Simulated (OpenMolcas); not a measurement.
# A workflow on Si2NH5F (SMILES N[Si](F)[SiH3]), part 3 of 4

OpenMolcas 26.06. The steps go on from the part before.

### Step 5. An energy scan at SC-NEVPT2(3,3)/ANO-R1 (sfX2C, RICD fitting, pt2 variant SC-NEVPT2) (run 4)

step4.inp

```
* FH5NSi2 NEVPT2
>>> COPY $CurrDir/step2.RasOrb $Project.RasOrb
>>> ForEach K in (1, 2, 3, 4, 5, 6, 7, 8, 9)

&gateway
 coord
 $CurrDir/point$K.xyz
 basis
 ANO-R1
 group
 NoSym
 ricd

&seward

&rasscf
 fileorb
 $Project.RasOrb
 spin
 2
 nactel
 3 0 0
 inactive
 23
 ras2
 3
 orblisting
 Nothing

&caspt2
 sc-nevpt2
 frozen
 12
>>> EndDo
```

The run is started by

```
$ export MOLCAS_MEM=1860
$ pymolcas step4.inp > step4.log
```

The log of the run:

```text
--- Start Module: gateway ---

                                              &GATEWAY

                       available to each process: 1.9 GB of memory, 1 thread

++    Symmetry information:
      ---------------------

                    Character Table for C1

                             E
                    a        1  x, y, xy, Rz, z, xz, Ry, yz, Rx, I
--

++    Basis set information:
      ----------------------

      Basis set label: N.ANO-R...3S2P1D.

      Electronic valence basis set:
      ------------------
      Associated Effective Charge   7.000000 au
      Associated Actual Charge      7.000000 au
      Nuclear Model: Finite nucleus - Gaussian distribution
        Gaussian exponent, Xi/bohr**(-2):  6.28656E+08

      Shell  nPrim  nBasis  Cartesian Spherical Contaminant
         s      13       3        X
         p       8       2        X
         d       4       1                 X

      Basis set label: SI.ANO-R...4S3P1D.

      Electronic valence basis set:
      ------------------
      Associated Effective Charge  14.000000 au
      Associated Actual Charge     14.000000 au
      Nuclear Model: Finite nucleus - Gaussian distribution
        Gaussian exponent, Xi/bohr**(-2):  4.34677E+08

      Shell  nPrim  nBasis  Cartesian Spherical Contaminant
         s      16       4        X
         p      11       3        X
         d       7       1                 X

      Basis set label: F.ANO-R...3S2P1D.

      Electronic valence basis set:
      ------------------
      Associated Effective Charge   9.000000 au
      Associated Actual Charge      9.000000 au
      Nuclear Model: Finite nucleus - Gaussian distribution
        Gaussian exponent, Xi/bohr**(-2):  5.35469E+08

      Shell  nPrim  nBasis  Cartesian Spherical Contaminant
         s      13       3        X
         p       8       2        X
         d       4       1                 X

      Basis set label: SI.ANO-R...4S3P1D.

      Electronic valence basis set:
      ------------------
      Associated Effective Charge  14.000000 au
      Associated Actual Charge     14.000000 au
      Nuclear Model: Finite nucleus - Gaussian distribution
        Gaussian exponent, Xi/bohr**(-2):  4.34677E+08

      Shell  nPrim  nBasis  Cartesian Spherical Contaminant
         s      16       4        X
         p      11       3        X
         d       7       1                 X

      Basis set label: H.ANO-R...2S1P.

      Electronic valence basis set:
      ------------------
      Associated Effective Charge   1.000000 au
      Associated Actual Charge      1.000000 au
      Nuclear Model: Finite nucleus - Gaussian distribution
        Gaussian exponent, Xi/bohr**(-2):  2.12482E+09

      Shell  nPrim  nBasis  Cartesian Spherical Contaminant
         s       7       2        X
         p       4       1        X
--

++    Molecular structure info:
      -------------------------

                    ************************************************
                    **** Cartesian Coordinates / bohr, angstrom ****
                    ************************************************

     Center  Label                x              y              z                     x              y              z
        1      N1              -1.821847       2.273794      -1.271865             -0.964080       1.203240      -0.673042
        2      SI2             -1.602299      -0.609248      -1.092451             -0.847900      -0.322400      -0.578100
        3      F3              -0.936359      -1.909946      -3.774161             -0.495500      -1.010700      -1.997200
[... 5 lines of this table left out ...]
        9      H9               0.595264      -1.124009       4.413644              0.315000      -0.594800       2.335600

                    ***************************************
                    *    InterNuclear Distances / bohr    *
                    ***************************************

               1 N1            2 SI2           3 F3            4 SI4           5 H5            6 H6
    1 N1       0.000000
    2 SI2      2.896950        0.000000
    3 F3       4.954721        3.053991        0.000000
    4 SI4      6.048865        4.433015        6.139737        0.000000
[... 4 lines of this table left out ...]
    9 H9       7.050710        5.950743        8.366823        2.808873        8.729574        7.131823

               7 H7            8 H8            9 H9
    7 H7       0.000000
    8 H8       4.578874        0.000000
    9 H9       4.579378        4.568138        0.000000

                    *******************************************
                    *    InterNuclear Distances / angstrom    *
                    *******************************************

               1 N1            2 SI2           3 F3            4 SI4           5 H5            6 H6
    1 N1       0.000000
    2 SI2      1.533000        0.000000
    3 F3       2.621925        1.616103        0.000000
    4 SI4      3.200922        2.345851        3.249009        0.000000
[... 4 lines of this table left out ...]
    9 H9       3.731075        3.148998        4.427532        1.486392        4.619491        3.773998

               7 H7            8 H8            9 H9
    7 H7       0.000000
    8 H8       2.423036        0.000000
    9 H9       2.423302        2.417354        0.000000

[... 138 lines left out ...]
                                         RASSCF iterations: Energy and convergence statistics
[... 22 lines left out ...]
      conf/sym  111     Coeff  Weight
[... 24 lines left out ...]
      Final state energy(ies):
[... 109 lines left out ...]
      Spin density orbitals for root   1 are written to the SPDORB.1 file
[... 93 lines left out ...]
      Reference energy:        -736.0949010063
[... 16 lines left out ...]
      Total energy:            -736.6175172007
[... 307 lines left out ...]
      Convergence after 19 iterations
[... 16 lines left out ...]
      Natural orbitals and occupation numbers for root  1
[... 23 lines left out ...]
::    RASSCF root number  1 Total energy:   -736.11944924
[... 118 lines left out ...]
 ###    WARNING: User changed nr of frozen orbitals.                         ###
[... 84 lines left out ...]
      Total energy:            -736.6424077320
[... 15 lines left out ...]
      Reference weight:           0.85933
[... 313 lines left out ...]
      Note: transformation to natural orbitals
[... 12 lines left out ...]
      *                                                    Final results                                                     *
[... 20 lines left out ...]
      Von Neumann Entropy (Root   1) =  0.58101
[... 162 lines left out ...]
      Imaginary shift                            0.00
[... 40 lines left out ...]
      Reference weight:           0.85655
[... 27 lines left out ...]
::    SC-NEVPT2 Root  1     Total energy:   -736.63158640
[... 302 lines left out ...]
      printout of CI-coefficients larger than  0.05 for root  1
[... 12 lines left out ...]
++    Final optimization conditions:
[... 46 lines left out ...]
      Dipole Moment (debye):
[... 151 lines left out ...]
 Compute H0 matrices for state    1
[... 29 lines left out ...]
  FINAL SC-NEVPT2 RESULT:
[... 234 lines left out ...]
      Nuclear repulsion energy =  197.35680071
[... 89 lines left out ...]
      energy=    -736.015440
[... 17 lines left out ...]
      RASSCF energy for state  1                   -736.01543959
[... 117 lines left out ...]
      Natural orbitals for root   1 are written to the RASORB.1 file
[... 92 lines left out ...]
  FINAL PC-NEVPT2 RESULT:
[... 15 lines left out ...]
      Reference energy:        -736.0154395868
[... 300 lines left out ...]
                                         RASSCF iterations: Energy and convergence statistics
[... 22 lines left out ...]
      conf/sym  111     Coeff  Weight
[... 24 lines left out ...]
      Final state energy(ies):
[... 108 lines left out ...]
      Spin density orbitals for root   1 are written to the SPDORB.1 file
[... 93 lines left out ...]
      Reference energy:        -736.0033111924
[... 16 lines left out ...]
      Total energy:            -736.5046394270
[... 307 lines left out ...]
      Convergence after 17 iterations
[... 16 lines left out ...]
      Natural orbitals and occupation numbers for root  1
[... 23 lines left out ...]
::    RASSCF root number  1 Total energy:   -736.00865113
[... 112 lines left out ...]
 ###    WARNING: User changed nr of frozen orbitals.                         ###
[... 84 lines left out ...]
      Total energy:            -736.5071548170
[... 15 lines left out ...]
      Reference weight:           0.86219
[... 313 lines left out ...]
      Note: transformation to natural orbitals
[... 12 lines left out ...]
      *                                                    Final results                                                     *
[... 20 lines left out ...]
      Von Neumann Entropy (Root   1) =  0.78949
[... 157 lines left out ...]
      Imaginary shift                            0.00
[... 40 lines left out ...]
      Reference weight:           0.86250
[... 27 lines left out ...]
::    SC-NEVPT2 Root  1     Total energy:   -736.50762251
[... 302 lines left out ...]
      printout of CI-coefficients larger than  0.05 for root  1
[... 12 lines left out ...]
++    Final optimization conditions:
[... 46 lines left out ...]
      Dipole Moment (debye):
[... 20 lines left out ...]
                N1      SI2     F3      SI4     H5      H6      H7      H8      H9
      Total    0.9715  0.0000  0.0000  0.0000  0.0142  0.0143  0.0000  0.0000  0.0000

      Total electronic spin=    1.000000
--

      LoProp population analysis for root number:  1
      -----------------------------------------------

++    LoProp analysis:
      ----------------

++    Static properties:
      ------------------

      LoProp Charges per center

                   N1       SI2      F3       SI4      H5       H6       H7       H8       H9
      Nuclear      7.0000  14.0000   9.0000  14.0000   1.0000   1.0000   1.0000   1.0000   1.0000
      Electronic  -7.6898 -13.4562  -9.4711 -13.8594  -0.6539  -0.6561  -1.0734  -1.0711  -1.0690

      Total       -0.6898   0.5438  -0.4711   0.1406   0.3461   0.3439  -0.0734  -0.0711  -0.0690
--

      Natural Bond Order analysis for root number:  1

++    Natural Bond Order analysis
      ---------------------------
      Based on LoProp computed density
      -------------------------------------------------------------------------------------
      Atom A       Atom B       Bond Order | Atom A       Atom B       Bond Order
        SI2          SI4            0.791  |   SI4          H8             0.788
        SI4          H7             0.790  |   SI4          H9             0.791
      -------------------------------------------------------------------------------------
      NBO located      6.319 electrons involved in    4 bonds.
      NBO located      0.998 non-bonded electrons on atom N1
      NBO located      1.019 non-bonded electrons on atom SI2
      NBO located      0.998 non-bonded electrons on atom SI2
      NBO located      1.000 non-bonded electrons on atom SI2
      NBO located      0.999 non-bonded electrons on atom SI2
      NBO located      1.000 non-bonded electrons on atom SI2
      NBO located      1.000 non-bonded electrons on atom F3
      NBO located      0.990 non-bonded electrons on atom F3
      The remaining   12.811 electrons are to be considered as diffuse
--

--

      Average orbitals are written to the RASORB file
      Natural orbitals for root   1 are written to the RASORB.1 file
      Spin density orbitals for root   1 are written to the SPDORB.1 file

--- Stop Module: rasscf /rc=_RC_ALL_IS_WELL_ ---
--- Module rasscf spent 4 seconds ---

--- Start Module: caspt2 ---

                                              &CASPT2

                       available to each process: 1.9 GB of memory, 1 thread

 ###############################################################################
 ###    WARNING: User changed nr of frozen orbitals.                         ###
 ###############################################################################

++    Wave function specifications:
      -----------------------------

      Number of closed shell electrons          22
      Number of electrons in active shells       3
      Max number of holes in RAS1 space          0
      Max number of electrons in RAS3 space      0
      Number of inactive orbitals               11
      Number of active orbitals                  3
      Number of secondary orbitals              63
      Spin quantum number                      0.5
      State symmetry                             1
      Number of CSFs                             8
      Number of CASSCF root(s) available         1
      NEVPT2 state passed to geometry opt.       1
      A file JOBMIX will be created
      This is a CASSCF or RASSCF reference function
--

++    Orbital specifications:
      -----------------------

      Symmetry species                           1
                                                 a
      Frozen orbitals                           12
      Inactive orbitals                         11
      Active orbitals                            3
      Secondary orbitals                        63
      Deleted orbitals                           0
      Number of basis functions                 89
--

++    NEVPT2 specifications:
      ----------------------

      Type of calculation                        SS-NEVPT2
      Internal contraction for energies          partially and strongly contracted
                                                 (PC-NEVPT2 and SC-NEVPT2)
      Denominator threshold for SC-NEVPT2        1.00E-09
      Fock operator                              state-specific
      0th-order Hamiltonian                      DYALL
      IPEA shift                                 0.00
      Real shift                                 0.00
      Imaginary shift                            0.00
      The input orbitals will be transformed to quasi-canonical
--

--------------------------------------------------------------------------------
 Estimated memory requirements:
  POLY3 :                   250248
  RHS:                      539828
  SIGMA :                   516112
  PRPCTL:                        0
 Available workspace:    232485122

++ NEVPT2 computation for group   1

********************************************************************************
 Multi-State initialization phase begins for group   1
--------------------------------------------------------------------------------
********************************************************************************
 Compute H0 matrices for state    1
--------------------------------------------------------------------------------
--------------------------------------------------------------------------------
 H0 matrices have been computed.

********************************************************************************
  NEVPT2 EQUATION SOLUTION
--------------------------------------------------------------------------------

  Total nr of NEVPT2 parameters:
   Before reduction:      427305
   After  reduction:      416955

 Variance of |WF0>:       1.9994987967
-----------------------------------------------------------------------------------------------------------------------------

  FINAL PC-NEVPT2 RESULT:

      Reference energy:        -736.0102975003
      E2 (Non-variational):      -0.4968153193
      E2 (Variational):          -0.4968153193
      Total energy:            -736.5071128197
      Residual norm:              0.0000000000
      Reference weight:           0.86262

      Contributions to the PC-NEVPT2 correlation energy
      Active & Virtual Only:         -0.0069778718
      One Inactive Excited:          -0.0636714900
      Two Inactive Excited:          -0.4261659575

  FINAL SC-NEVPT2 RESULT:

      Reference energy:        -736.0102975003
      E2 (Non-variational):      -0.4968021672
      E2 (Variational):          -0.4968021672
      Total energy:            -736.5070996675
      Residual norm:              0.0000000000
      Reference weight:           0.86265

      Contributions to the SC-NEVPT2 correlation energy
      Active & Virtual only:         -0.0069779196
      One Inactive Excited:          -0.0636589811
      Two Inactive Excited:          -0.4261652665

   (Skip denominator check etc. with SC-NEVPT2 wavefunction)

   (Skipping property calculation,
    use PROP keyword to activate)
--

  Total SC-NEVPT2 energies:
::    SC-NEVPT2 Root  1     Total energy:   -736.50709967

  A NEW JOBIPH FILE NAMED 'JOBMIX' IS PREPARED.
********************************************************************************
--- Stop Module: caspt2 /rc=_RC_ALL_IS_WELL_ ---

>>> END FOREACH

.##################.
.# Happy landing! #.
.##################.

    Timing: Wall=115.12 User=107.22 System=6.73
```

Run time: 1.9 min. Hardware: 1 thread of Intel Xeon Platinum 8259CL at 2.50GHz (Skylake/Cascade Lake), shared host; peak memory 0.088 GiB.

The scan, from its lowest point:

```tsv
Si2–N1 (Å)	energy (kJ/mol)
1.533	63.4
1.703	0.0
1.874	26.5
2.129	128.2
2.470	280.7
2.896	359.8
3.407	353.3
4.088	351.9
5.110	353.3
```

(Continued in part 4 of 4.)
